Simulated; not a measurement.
# C2H7AlF2Si: molecular dynamics

Aim: follow the molecule's vibrations and see whether its bonds hold. The start is relaxed first. Runs: 126 steps of 0.5 fs at constant energy, with velocities drawn for 1500 K; 177 steps of 0.5 fs under a Langevin thermostat at 400 K. SMILES of the start: C[C](F)([AlH2])[SiH2]F.

All numbers below are computed with an electronic-structure code (UKS PBE-D4/STO-3G).

**1. The system as given**

Bond lengths: C1–C2 1.521 Å, C2–F3 1.351 Å, C2–Al4 2.009 Å, C2–Si5 1.868 Å, Si5–F6 1.691 Å, C1–H7 1.061 Å, C1–H8 1.138 Å, C1–H9 1.161 Å, Al4–H10 1.637 Å, Al4–H11 1.523 Å, Si5–H12 1.442 Å, Si5–H13 1.487 Å. Angles (14 of 21 angles, heavy atoms first): C1–C2–F3 107.1°, C1–C2–Al4 112.6°, C1–C2–Si5 113.1°, F3–C2–Al4 106.6°, F3–C2–Si5 109.0°, Al4–C2–Si5 108.3°, C2–Si5–F6 111.0°, C2–C1–H7 112.4°, C2–C1–H8 106.1°, C2–C1–H9 109.7°, C2–Al4–H10 116.0°, C2–Al4–H11 122.0°, C2–Si5–H12 110.7°, C2–Si5–H13 110.4°.

Coordinates:

```xyz
13

C    -0.6208   -1.1040    0.9346
C     0.3864   -0.2148    0.2208
F     1.5831   -0.4137    0.8147
Al    0.6174   -0.7092   -1.7129
Si   -0.0444    1.6009    0.3144
F     1.1689    2.5475   -0.3866
H    -0.3718   -2.1328    0.8676
H    -1.6275   -0.8975    0.4459
H    -0.7314   -0.7618    2.0380
H    -0.3928   -1.8632   -2.2842
H     1.5821    0.0337   -2.6270
H    -1.3032    1.8613   -0.3399
H    -0.2255    2.0189    1.7296
```

**2. Relaxing the start**

File input.yaml:

```yaml
crystal:
  periodic: [false, false, false]
  atoms:
    - { symbol: C, position_ang: [-0.6208, -1.104, 0.9346] }
    - { symbol: C, position_ang: [0.3864, -0.2148, 0.2208] }
    - { symbol: F, position_ang: [1.5831, -0.4137, 0.8147] }
    - { symbol: Al, position_ang: [0.6174, -0.7092, -1.7129] }
    - { symbol: Si, position_ang: [-0.0444, 1.6009, 0.3144] }
    - { symbol: F, position_ang: [1.1689, 2.5475, -0.3866] }
    - { symbol: H, position_ang: [-0.3718, -2.1328, 0.8676] }
    - { symbol: H, position_ang: [-1.6275, -0.8975, 0.4459] }
    - { symbol: H, position_ang: [-0.7314, -0.7618, 2.038] }
    - { symbol: H, position_ang: [-0.3928, -1.8632, -2.2842] }
    - { symbol: H, position_ang: [1.5821, 0.0337, -2.627] }
    - { symbol: H, position_ang: [-1.3032, 1.8613, -0.3399] }
    - { symbol: H, position_ang: [-0.2255, 2.0189, 1.7296] }
magnetization:
  spin_polarized: true
basis:
  gaussian: { orbitals: STO-3G }
hamiltonian:
  xc: pbe
  dispersion: d4
relax:
  f_tol: 0.02
  max_steps: 40
output:
  orbitals: {}
```

Started as:

```
$ dft run input.yaml --threads 1 --pin off --max-ram 2048MiB --backend cpu --events-out ev --progress --plain --runs-dir out
```

What it wrote, shortened:

```text
Warning: RAYON_NUM_THREADS=1 ignored (pool sized by the plan → 1); use --threads N
[...]
Functional definition: PBE
[...]
636 factors; integrals over basis functions are off by at most 1.2e-5 eV
[...]
mean field -21803.22617437 eV, -801.2537831507 hartree, gradient 1.1e-5 eV, S^2 0.000000; 0 other end points of the search recorded, 0 dependent functions left out
[...]
reference -21803.22619755 eV, -801.2537840025 hartree; 32, 32 occupied and 13, 13 virtual orbitals, 636 factors
relax step   1: F+E_penalty+E_count = -21803.53118929 eV  Δ(F+E_penalty+E_count) = +0.000e0 eV  max|allowed force component| = 4.536e0 eV/Å  Δτ_max = 0.0000 Å  (25 SCF iters, accepted)
[...]
relax step   6: F+E_penalty+E_count = -21804.26561514 eV  Δ(F+E_penalty+E_count) = -3.653e-3 eV  max|allowed force component| = 1.312e-1 eV/Å  Δτ_max = 0.1948 Å  (24 SCF iters, accepted)
[...]
relax step  11: F+E_penalty+E_count = -21804.28978875 eV  Δ(F+E_penalty+E_count) = -1.459e-2 eV  max|allowed force component| = 9.557e-2 eV/Å  Δτ_max = 0.1999 Å  (25 SCF iters, accepted)
[...]
relax step  16: F+E_penalty+E_count = -21804.30807501 eV  Δ(F+E_penalty+E_count) = -1.074e-3 eV  max|allowed force component| = 2.346e-1 eV/Å  Δτ_max = 0.1463 Å  (24 SCF iters, accepted)
[...]
relax step  21: F+E_penalty+E_count = -21804.34376809 eV  Δ(F+E_penalty+E_count) = -1.490e-2 eV  max|allowed force component| = 3.181e-1 eV/Å  Δτ_max = 0.0778 Å  (25 SCF iters, accepted)
relax step  22: F+E_penalty+E_count = -21804.38618089 eV  Δ(F+E_penalty+E_count) = -4.241e-2 eV  max|allowed force component| = 5.088e-1 eV/Å  Δτ_max = 0.1444 Å  (25 SCF iters, accepted)
```

**3. More of the same log: start relaxed**

The log, continued, shortened:

```text
relax step  23: F+E_penalty+E_count = -21804.55712477 eV  Δ(F+E_penalty+E_count) = -1.709e-1 eV  max|allowed force component| = 9.744e-1 eV/Å  Δτ_max = 0.1914 Å  (26 SCF iters, accepted)
[...]
relax step  26: F+E_penalty+E_count = -21805.63542716 eV  Δ(F+E_penalty+E_count) = -9.769e-2 eV  max|allowed force component| = 2.633e0 eV/Å  Δτ_max = 0.1953 Å  (26 SCF iters, accepted)
[...]
relax step  29: F+E_penalty+E_count = -21805.90891367 eV  Δ(F+E_penalty+E_count) = -1.905e-2 eV  max|allowed force component| = 1.072e-1 eV/Å  Δτ_max = 0.0784 Å  (25 SCF iters, accepted)
[...]
relax step  32: F+E_penalty+E_count = -21805.92122523 eV  Δ(F+E_penalty+E_count) = -4.492e-3 eV  max|allowed force component| = 3.464e-2 eV/Å  Δτ_max = 0.0515 Å  (25 SCF iters, accepted)
[...]
Atom 3 at     0.716538    -0.170192    -1.563104 Å, force     0.003808     0.007071     0.002270 eV/Å
Atom 4 at    -0.124014     1.538345     0.411090 Å, force     0.004488    -0.003430     0.000433 eV/Å
Atom 5 at     0.105629     1.572628    -1.324554 Å, force    -0.000927    -0.006470    -0.000635 eV/Å
Atom 6 at    -0.443911    -2.326110     0.691061 Å, force    -0.000399     0.000252    -0.000492 eV/Å
Atom 7 at    -1.643342    -1.053372     0.322572 Å, force     0.000563     0.000593     0.000886 eV/Å
Atom 8 at    -0.938457    -1.179244     1.968021 Å, force    -0.000309    -0.000785    -0.000038 eV/Å
Atom 9 at    -0.350485    -0.814347    -2.419050 Å, force    -0.002737     0.000214    -0.000720 eV/Å
Atom 10 at     2.140816    -0.005018    -2.041243 Å, force     0.001751     0.000213    -0.003126 eV/Å
Atom 11 at    -1.525287     1.947122     0.552604 Å, force    -0.002972     0.002214    -0.001109 eV/Å
Atom 12 at     0.741204     2.621145     0.885514 Å, force     0.000908     0.004005     0.000805 eV/Å
Dipole moment:    -0.287395     0.411797     0.265237 e Å
```

Run time: 3 min. Hardware: 1 thread of an x86-64 CPU, shared host; peak memory 0.21 GiB.

The steps of the relaxation, one in 2:

```tsv
step	energy from step 1 (eV)	largest force component (eV/Å)
1	0.0000	4.5359
3	-0.7204	0.3828
5	-0.7308	0.0342
7x	-0.7339	0.2548
9	-0.7427	0.1450
11	-0.7586	0.0956
13x	-0.7639	0.3301
15	-0.7758	0.0833
17	-0.7787	0.1838
19	-0.7907	0.0734
21	-0.8126	0.3181
23	-1.0259	0.9744
25	-2.0065	0.6252
27	-2.3338	0.6123
29	-2.3777	0.1072
31x	-2.3661	0.3645
33	-2.3938	0.0695
35	-2.3949	0.0347
36	-2.3950	0.0071
```

Step 1 is the start. 3 steps were tried and not accepted (marked x).

After: Bond lengths: C1–C2 1.579 Å, C2–F3 1.417 Å, C2–Al4 2.010 Å, C2–Si5 1.944 Å, Al4–F6 1.862 Å, Si5–F6 1.751 Å, C1–H7 1.108 Å, C1–H8 1.107 Å, C1–H9 1.109 Å, Al4–H10 1.512 Å, Al4–H11 1.511 Å, Si5–H12 1.467 Å, Si5–H13 1.465 Å. Angles (14 of 25 angles, heavy atoms first): C1–C2–F3 108.8°, C1–C2–Al4 115.4°, C1–C2–Si5 110.8°, F3–C2–Al4 117.8°, F3–C2–Si5 114.9°, Al4–C2–Si5 87.8°, C2–Al4–F6 84.2°, C2–Si5–F6 89.2°, Al4–F6–Si5 98.7°, C2–C1–H7 110.0°, C2–C1–H8 110.9°, C2–C1–H9 112.7°, C2–Al4–H10 116.0°, C2–Al4–H11 116.3°.

Pairs that crossed the distance rule for bonds on the way: came closer Al4–Si5, Al4–F6.

**4. Run 1**

126 steps of 0.5 fs at constant energy, with velocities drawn for 1500 K, from the relaxed start.

File input.yaml:

```yaml
crystal:
  periodic: [false, false, false]
  atoms:
    - { symbol: C, position_ang: [-0.714742, -1.269424, 0.88545] }
    - { symbol: C, position_ang: [0.457482, -0.316775, 0.424324] }
    - { symbol: F, position_ang: [1.59907, -0.579459, 1.222315] }
    - { symbol: Al, position_ang: [0.716538, -0.170192, -1.563104] }
    - { symbol: Si, position_ang: [-0.124014, 1.538345, 0.41109] }
    - { symbol: F, position_ang: [0.105629, 1.572628, -1.324554] }
    - { symbol: H, position_ang: [-0.443911, -2.32611, 0.691061] }
    - { symbol: H, position_ang: [-1.643342, -1.053372, 0.322572] }
    - { symbol: H, position_ang: [-0.938457, -1.179244, 1.968021] }
    - { symbol: H, position_ang: [-0.350485, -0.814347, -2.41905] }
    - { symbol: H, position_ang: [2.140816, -0.005018, -2.041243] }
    - { symbol: H, position_ang: [-1.525287, 1.947122, 0.552604] }
    - { symbol: H, position_ang: [0.741204, 2.621145, 0.885514] }
magnetization:
  spin_polarized: true
basis:
  gaussian: { orbitals: STO-3G }
hamiltonian:
  xc: pbe
  dispersion: d4
md:
  timestep: 0.5
  n_steps: 126
  ensemble: nve
  temperature: 1500.0
  initial_velocities: maxwell_boltzmann
  seed: 317166
```

Started as:

```
$ dft run input.yaml --threads 1 --pin off --max-ram 2048MiB --backend cpu --events-out ev --progress --plain --runs-dir out
```

What it wrote, shortened:

```text
Warning: RAYON_NUM_THREADS=1 ignored (pool sized by the plan → 1); use --threads N
[...]
Functional definition: PBE
[...]
636 factors; integrals over basis functions are off by at most 1.3e-5 eV
[...]
mean field -21805.61521208 eV, -801.3415786670 hartree, gradient 1.2e-5 eV, S^2 0.000000; 0 other end points of the search recorded, 0 dependent functions left out
[...]
reference -21805.61523629 eV, -801.3415795567 hartree; 32, 32 occupied and 13, 13 virtual orbitals, 636 factors
md step     0: t =     0.00 fs  T =  1500.0 K  F+E_penalty+E_count = -21805.92621786 eV  E_kin = 2.132790 eV  conserved = -21803.79342788 eV  (25 SCF iters)
[...]
md step    15: t =     7.50 fs  T =   484.6 K  F+E_penalty+E_count = -21804.47878492 eV  E_kin = 0.688994 eV  conserved = -21803.78979064 eV  (26 SCF iters, 3 dispersion substeps)
[...]
md step    30: t =    15.00 fs  T =   554.7 K  F+E_penalty+E_count = -21804.57898593 eV  E_kin = 0.788672 eV  conserved = -21803.79031380 eV  (26 SCF iters, 3 dispersion substeps)
[...]
md step    45: t =    22.50 fs  T =   926.0 K  F+E_penalty+E_count = -21805.10654675 eV  E_kin = 1.316625 eV  conserved = -21803.78992181 eV  (26 SCF iters, 3 dispersion substeps)
[...]
md step    60: t =    30.00 fs  T =   876.6 K  F+E_penalty+E_count = -21805.03700807 eV  E_kin = 1.246459 eV  conserved = -21803.79054921 eV  (29 SCF iters, 3 dispersion substeps)
md step    61: t =    30.50 fs  T =   849.2 K  F+E_penalty+E_count = -21804.99790349 eV  E_kin = 1.207438 eV  conserved = -21803.79046506 eV  (27 SCF iters, 3 dispersion substeps)
md step    62: t =    31.00 fs  T =   819.9 K  F+E_penalty+E_count = -21804.95617216 eV  E_kin = 1.165795 eV  conserved = -21803.79037716 eV  (28 SCF iters, 3 dispersion substeps)
```

**5. The output, continued: dynamics from the start**

The log, continued, shortened:

```text
md step    63: t =    31.50 fs  T =   789.7 K  F+E_penalty+E_count = -21804.91320619 eV  E_kin = 1.122866 eV  conserved = -21803.79034035 eV  (27 SCF iters, 3 dispersion substeps)
[...]
md step    79: t =    39.50 fs  T =   636.6 K  F+E_penalty+E_count = -21804.69670198 eV  E_kin = 0.905221 eV  conserved = -21803.79148094 eV  (29 SCF iters, 3 dispersion substeps)
[...]
md step    95: t =    47.50 fs  T =   636.5 K  F+E_penalty+E_count = -21804.69564909 eV  E_kin = 0.904997 eV  conserved = -21803.79065213 eV  (28 SCF iters, 3 dispersion substeps)
[...]
md step   111: t =    55.50 fs  T =   640.0 K  F+E_penalty+E_count = -21804.69941329 eV  E_kin = 0.909929 eV  conserved = -21803.78948436 eV  (26 SCF iters, 3 dispersion substeps)
[...]
Atom 3 at     0.714111    -0.182619    -1.544316 Å, force    -0.817754     0.210159    -1.176375 eV/Å
Atom 4 at    -0.172764     1.489784     0.360310 Å, force    -2.343251    -0.738146     1.859360 eV/Å
Atom 5 at     0.259923     1.590010    -1.210609 Å, force     1.231390     0.687247    -3.399902 eV/Å
Atom 6 at    -0.561526    -2.336796     0.800535 Å, force    -0.044247    -0.191883    -0.664738 eV/Å
Atom 7 at    -1.743701    -0.917064     0.635220 Å, force     0.415519    -0.635846    -0.432131 eV/Å
Atom 8 at    -0.788870    -1.159310     2.071888 Å, force     0.285217     0.004298    -0.388629 eV/Å
Atom 9 at    -0.653532    -0.572431    -2.206512 Å, force     1.203034    -0.017109    -0.143174 eV/Å
Atom 10 at     2.160490    -0.000317    -2.117337 Å, force    -1.009074    -0.426918     0.326141 eV/Å
Atom 11 at    -1.596809     1.797612     0.249335 Å, force    -0.181348    -0.022671     0.328442 eV/Å
Atom 12 at     0.459460     2.569429     0.978434 Å, force     0.979605     1.351751     0.939991 eV/Å
Dipole moment:    -0.163225     0.340524     0.196862 e Å
```

Run time: 9.5 min. Hardware: 1 thread of an x86-64 CPU, shared host; peak memory 0.23 GiB.

**6. Frames and traces**

One step in 5; energies are changes from step 0:

```tsv
time (fs)	T (K)	potential energy change (meV/atom)	total energy change (meV/atom)
0.0	1500	0.0	0.00
2.5	1202	32.8	0.22
5.0	784	78.6	0.25
7.5	485	111.3	0.28
10.0	389	121.8	0.28
12.5	478	112.0	0.20
15.0	555	103.6	0.24
17.5	700	87.8	0.27
20.0	936	61.8	0.12
22.5	926	63.1	0.27
25.0	981	57.0	0.19
27.5	974	57.7	0.22
30.0	877	68.4	0.22
32.5	728	84.7	0.22
35.0	527	106.6	0.27
37.5	488	111.0	0.31
40.0	654	92.6	0.15
42.5	619	96.6	0.25
45.0	596	99.2	0.26
47.5	636	94.7	0.21
50.0	657	92.4	0.25
52.5	710	86.6	0.17
55.0	650	93.3	0.27
57.5	725	85.1	0.30
60.0	970	58.2	0.14
62.5	1007	54.1	0.21
63.0	999	55.0	0.21
```

time (fs), T (K) and a bar:
```
      0.0       1500 ##############################
      2.5       1202 ######################
      5.5        712 ########
      8.0        448 #
     11.0        411 
     13.5        517 ###
     16.5        615 ######
     19.0        863 ############
     22.0        935 ##############
     24.5        963 ###############
     27.5        974 ################
     30.0        877 #############
     33.0        694 ########
     35.5        489 ##
     38.5        568 ####
     41.0        656 #######
     44.0        594 #####
     46.5        620 ######
     49.5        651 #######
     52.0        704 ########
     55.0        650 #######
     57.5        725 #########
     60.5        996 ################
     63.0        999 ################
```

**7. Frames from the trajectory**

Extended XYZ, with forces in eV/Å:

```xyz
13
time_fs=8.0 T=448 dE=1.4997
C    -0.644   -1.250    0.885   -1.934   -0.737    0.231
C     0.405   -0.317    0.386    3.854    0.508    1.357
F     1.608   -0.620    1.227   -1.476    0.758   -1.253
Al    0.722   -0.129   -1.520   -0.126   -2.310   -4.027
Si   -0.147    1.558    0.346   -1.243   -1.405    3.735
F     0.111    1.500   -1.251    0.770    2.768   -3.134
H    -0.396   -2.349    0.787   -0.488    0.891   -0.426
H    -1.604   -0.904    0.434   -0.067   -1.139   -0.231
H    -0.791   -1.056    1.938   -0.131   -0.207    1.336
H    -0.350   -0.208   -2.678    0.207   -0.688    1.136
H     2.016   -0.474   -2.300    0.026    0.596    1.111
H    -1.562    1.903    0.495    0.042    0.150   -0.010
H     0.690    2.540    0.952    0.567    0.814    0.176
13
time_fs=16.0 T=588 dE=1.3005
C    -0.659   -1.231    0.938   -0.368   -2.050   -1.634
C     0.501   -0.301    0.405   -2.064    0.035   -0.385
F     1.581   -0.639    1.199    1.260    0.259    0.689
Al    0.725   -0.133   -1.547    0.208   -1.771   -0.877
Si   -0.184    1.560    0.356    1.271    0.682    3.626
F     0.139    1.510   -1.264    0.823    2.928   -1.620
H    -0.437   -2.312    0.675    0.533    0.714    0.685
H    -1.663   -1.186    0.438    0.307    1.147    0.570
H    -0.693   -1.139    2.026   -0.591   -0.134    0.521
H    -0.387   -0.062   -2.529   -0.739   -1.331   -0.725
H     2.033   -0.658   -2.068    0.467    0.459    0.020
H    -1.598    1.942    0.433    0.040    0.044    0.003
H     0.727    2.657    0.977   -1.147   -0.982   -0.873
13
time_fs=23.5 T=931 dE=0.8132
C    -0.688   -1.262    0.969    0.520    0.901    0.826
C     0.519   -0.281    0.414   -3.509   -0.465    0.040
F     1.585   -0.648    1.188    1.652    0.281    0.780
Al    0.726   -0.172   -1.601   -1.024   -0.379    0.292
Si   -0.209    1.558    0.426    0.079   -1.307   -1.528
F     0.188    1.597   -1.325    0.214   -0.183    0.438
H    -0.276   -2.247    0.745   -0.706   -0.942   -0.528
H    -1.707   -1.039    0.573    0.514   -0.444   -0.488
H    -0.827   -1.291    2.096    0.497    0.582   -0.795
H    -0.543   -0.552   -2.478    1.288    0.067    0.625
H     2.204   -0.548   -1.805   -0.484    0.534   -0.529
H    -1.609    1.993    0.387   -0.103   -0.263    0.087
H     0.530    2.678    0.802    1.063    1.618    0.780
13
time_fs=31.5 T=790 dE=1.0130
C    -0.682   -1.287    0.994   -0.405    1.294    0.369
C     0.400   -0.288    0.431    2.184   -1.168    0.809
F     1.629   -0.646    1.193   -1.745    1.060   -1.328
Al    0.711   -0.218   -1.645    0.567    1.761    2.727
Si   -0.218    1.556    0.480    1.159    1.747   -2.659
F     0.246    1.686   -1.378   -0.558   -2.106    1.727
H    -0.481   -2.318    0.697    0.438   -0.616    0.074
H    -1.624   -1.020    0.499   -0.690   -0.012    0.179
H    -0.800   -1.205    2.118    0.035   -0.273   -0.942
H    -0.265   -1.146   -2.282   -0.387    0.103   -0.659
H     2.230   -0.141   -1.804   -0.430   -0.024   -0.491
H    -1.659    1.897    0.377    0.258   -0.372    0.071
H     0.459    2.899    0.806   -0.426   -1.394    0.123
13
time_fs=39.5 T=637 dE=1.2295
C    -0.702   -1.289    0.990   -1.008   -0.529    0.709
C     0.370   -0.337    0.472    2.781    1.278   -1.642
F     1.628   -0.614    1.164   -1.352    0.321   -0.588
Al    0.698   -0.236   -1.637    0.076    0.711    1.894
Si   -0.208    1.569    0.475    1.083   -1.083   -2.664
F     0.286    1.713   -1.376   -1.246   -1.818    2.444
H    -0.571   -2.363    0.745    0.639    0.105   -0.058
H    -1.681   -1.053    0.558   -0.470    0.372   -0.049
H    -0.781   -1.207    2.091   -0.223   -0.216    0.147
H     0.014   -1.470   -2.294   -0.110    1.083   -0.023
H     2.069    0.224   -2.084    0.152   -0.415   -0.110
H    -1.655    1.637    0.402   -0.315    0.309   -0.067
H     0.369    2.812    1.006   -0.007   -0.119    0.008
13
time_fs=47.0 T=629 dE=1.2415
C    -0.767   -1.302    1.006    1.709   -0.012   -0.565
C     0.444   -0.337    0.446   -2.774    1.219   -1.681
F     1.594   -0.574    1.122    2.002   -0.655    1.533
Al    0.694   -0.231   -1.590    1.216    1.101   -0.150
Si   -0.183    1.561    0.419   -0.329   -1.460   -0.707
F     0.290    1.686   -1.307   -1.043   -0.820    1.248
H    -0.397   -2.346    0.770   -1.231    0.621   -0.316
H    -1.783   -0.995    0.663    0.508   -0.627   -0.649
H    -0.849   -1.301    2.092    0.289    0.373    0.958
H     0.131   -1.365   -2.403   -0.923    0.068    0.018
H     1.889    0.350   -2.388    0.026   -0.515    0.708
H    -1.667    1.526    0.399    0.456    0.446   -0.128
H     0.316    2.704    1.179    0.093    0.261   -0.268
13
time_fs=55.0 T=650 dE=1.2125
C    -0.772   -1.292    1.028    0.729   -0.082   -3.282
C     0.425   -0.290    0.361   -0.766   -1.727    2.743
F     1.603   -0.547    1.114    0.164   -0.040    0.153
Al    0.707   -0.207   -1.545   -0.695   -0.189   -2.058
Si   -0.160    1.525    0.351   -1.338    0.799    4.656
F     0.265    1.633   -1.207    0.680    0.433   -3.707
H    -0.602   -2.338    0.635    0.600    0.486    0.986
H    -1.759   -1.118    0.513    0.325    0.772    0.970
H    -0.797   -1.251    2.131   -0.195    0.007   -0.029
H    -0.180   -1.100   -2.425   -0.275    0.446    0.511
H     1.847    0.239   -2.386    1.082   -0.032    0.231
H    -1.610    1.637    0.322   -0.265    0.087   -0.032
H     0.314    2.687    1.234   -0.047   -0.960   -1.142
13
time_fs=63.0 T=999 dE=0.7145
C    -0.726   -1.260    0.952   -1.016    0.692    1.736
C     0.366   -0.315    0.385    2.318   -0.928    1.236
F     1.623   -0.524    1.115   -1.021    0.015   -0.221
Al    0.714   -0.183   -1.544   -0.818    0.210   -1.176
Si   -0.173    1.490    0.360   -2.343   -0.738    1.859
F     0.260    1.590   -1.211    1.231    0.687   -3.400
H    -0.561   -2.337    0.800   -0.044   -0.192   -0.665
H    -1.744   -0.917    0.635    0.415   -0.636   -0.432
H    -0.789   -1.159    2.072    0.285    0.004   -0.389
H    -0.653   -0.572   -2.207    1.203   -0.017   -0.143
H     2.160    0.000   -2.117   -1.009   -0.427    0.326
H    -1.597    1.798    0.249   -0.181   -0.023    0.328
H     0.460    2.569    0.978    0.980    1.352    0.940
```

Reading of run 1. The temperature starts at 1500 K and averages 685 K in the second half, where it ranges from 452 to 1015 K. About half is expected from a start at a minimum: kinetic energy passes into potential energy until both shares match. The total energy strays from its start by at most 0.36 meV/atom, 0.4 % of the mean kinetic energy, so a step of 0.5 fs is short enough over this time. The bonds all hold.

**8. Run 2**

177 steps of 0.5 fs under a Langevin thermostat at 400 K, from the relaxed start.

input.yaml: that of step 4 with these lines changed.

```diff
@@ -25,6 +25,7 @@
   timestep: 0.5
-  n_steps: 126
-  ensemble: nve
-  temperature: 1500.0
+  n_steps: 177
+  ensemble: nvt_langevin
+  temperature: 400.0
   initial_velocities: maxwell_boltzmann
-  seed: 317166
+  seed: 395623
+  friction: 0.005
```

Started as:

```
$ dft run input.yaml --threads 1 --pin off --max-ram 2048MiB --backend cpu --events-out ev --progress --plain --runs-dir out
```

What it wrote, shortened:

```text
Warning: RAYON_NUM_THREADS=1 ignored (pool sized by the plan → 1); use --threads N
[...]
Functional definition: PBE
[...]
636 factors; integrals over basis functions are off by at most 1.3e-5 eV
[...]
mean field -21805.61521208 eV, -801.3415786670 hartree, gradient 1.2e-5 eV, S^2 0.000000; 0 other end points of the search recorded, 0 dependent functions left out
[...]
reference -21805.61523629 eV, -801.3415795567 hartree; 32, 32 occupied and 13, 13 virtual orbitals, 636 factors
md step     0: t =     0.00 fs  T =   369.2 K  F+E_penalty+E_count = -21805.92621786 eV  E_kin = 0.620448 eV  (25 SCF iters)
[...]
md step    22: t =    11.00 fs  T =   126.1 K  F+E_penalty+E_count = -21805.56042559 eV  E_kin = 0.211890 eV  (22 SCF iters, 3 dispersion substeps)
[...]
md step    44: t =    22.00 fs  T =   194.6 K  F+E_penalty+E_count = -21805.61407196 eV  E_kin = 0.326933 eV  (23 SCF iters, 3 dispersion substeps)
[...]
md step    66: t =    33.00 fs  T =   288.4 K  F+E_penalty+E_count = -21805.69752091 eV  E_kin = 0.484679 eV  (22 SCF iters, 3 dispersion substeps)
[...]
md step    86: t =    43.00 fs  T =   188.4 K  F+E_penalty+E_count = -21805.41194593 eV  E_kin = 0.316603 eV  (23 SCF iters, 3 dispersion substeps)
md step    87: t =    43.50 fs  T =   194.7 K  F+E_penalty+E_count = -21805.42706905 eV  E_kin = 0.327222 eV  (22 SCF iters, 3 dispersion substeps)
```

(Continued in part 2 of 2.)
